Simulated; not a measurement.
Born–Oppenheimer molecular dynamics of a periodic cell of 27 atoms, Rb3Be4P4O16 (host RbBePO4, host structure Pna2_1, one Rb atom removed), cell charge -1. It goes on from the last frame of an earlier run, with new velocities.

Method: DFT PBE, scalar-relativistic, plane waves, PAW. Settings: accuracy low, cutoff 420 eV, k mesh 1x1x2, fermi-dirac smearing 0.05 eV, no spin polarisation.

```
ensemble        : NVT, Langevin thermostat
time step       : 1 fs
steps asked     : 200
set temperature : 1920 K
friction        : 0.02 /fs
seed            : 202988
```

First frame:

```xyz
27
Lattice="8.6500 0.0000 0.0000 0.0000 8.7391 0.0000 0.0000 0.0000 5.0625" Properties=species:S:1:pos:R:3
Rb 8.806 2.798 2.193
Rb 4.176 1.854 2.645
Rb 4.383 6.825 0.123
Be 2.598 3.729 0.087
Be 5.894 5.116 2.817
Be 7.174 0.732 -0.254
Be 1.437 7.929 2.511
P 1.616 0.684 5.037
P 7.124 7.846 2.473
P 5.936 3.651 5.171
P 2.678 5.156 2.718
O 2.307 4.130 1.593
O 6.527 4.659 4.121
O 6.778 0.087 1.385
O 2.066 8.322 4.039
O 0.112 0.919 4.883
O 8.581 7.504 2.444
O 4.471 3.482 4.879
O 4.169 5.081 2.730
O 1.932 0.293 1.388
O 6.547 8.461 3.749
O 6.207 3.933 1.563
O 1.961 4.617 3.959
O 2.146 6.556 2.292
O 6.635 2.304 4.914
O 6.154 6.677 2.268
O 2.243 2.155 4.832
```

(1) What does the run give?

(2) What happens to the structure?

(3) How do temperature and energy run in time?

Results:

(1) The run went to its last step.

```json
{
  "steps done": "200",
  "time covered": "200 fs",
  "mean temperature over the second half": "1960 K",
  "spread of the potential energy over the second half": "31.2 meV per atom",
  "mean potential energy of the second half above the start": "154.4 meV per atom"
}
```

A run of 0.2 ps of so small a system gives no equilibrium averages. Limits of this set-up: coarse k mesh, low accuracy level, charged cell in a uniform background, uncorrected.

(2) Mean squared displacements from the first frame to the last, about the centre of mass: Rb 0.19 Å², Be 0.17 Å², P 0.10 Å², O 0.40 Å². The details hang on the random start.

(3) 
```tsv
time (fs)	T (K)	potential energy less start (eV)
0.0	1849	0.000
10.0	1386	2.207
20.0	1328	2.043
30.0	1292	2.681
40.0	1330	2.382
50.0	1552	2.281
60.0	1256	4.405
70.0	1890	3.535
80.0	2362	4.233
90.0	1604	5.565
100.0	2019	4.625
110.0	1800	5.604
120.0	1921	4.660
130.0	2176	2.887
140.0	1630	4.678
150.0	2510	2.473
160.0	1537	5.282
170.0	1615	4.131
180.0	1826	4.521
190.0	2010	4.274
200.0	2220	3.597
```

Time of the run: 17 min on 1 thread of Arm Neoverse V1, with other jobs on the host, peak memory 0.64 GiB.
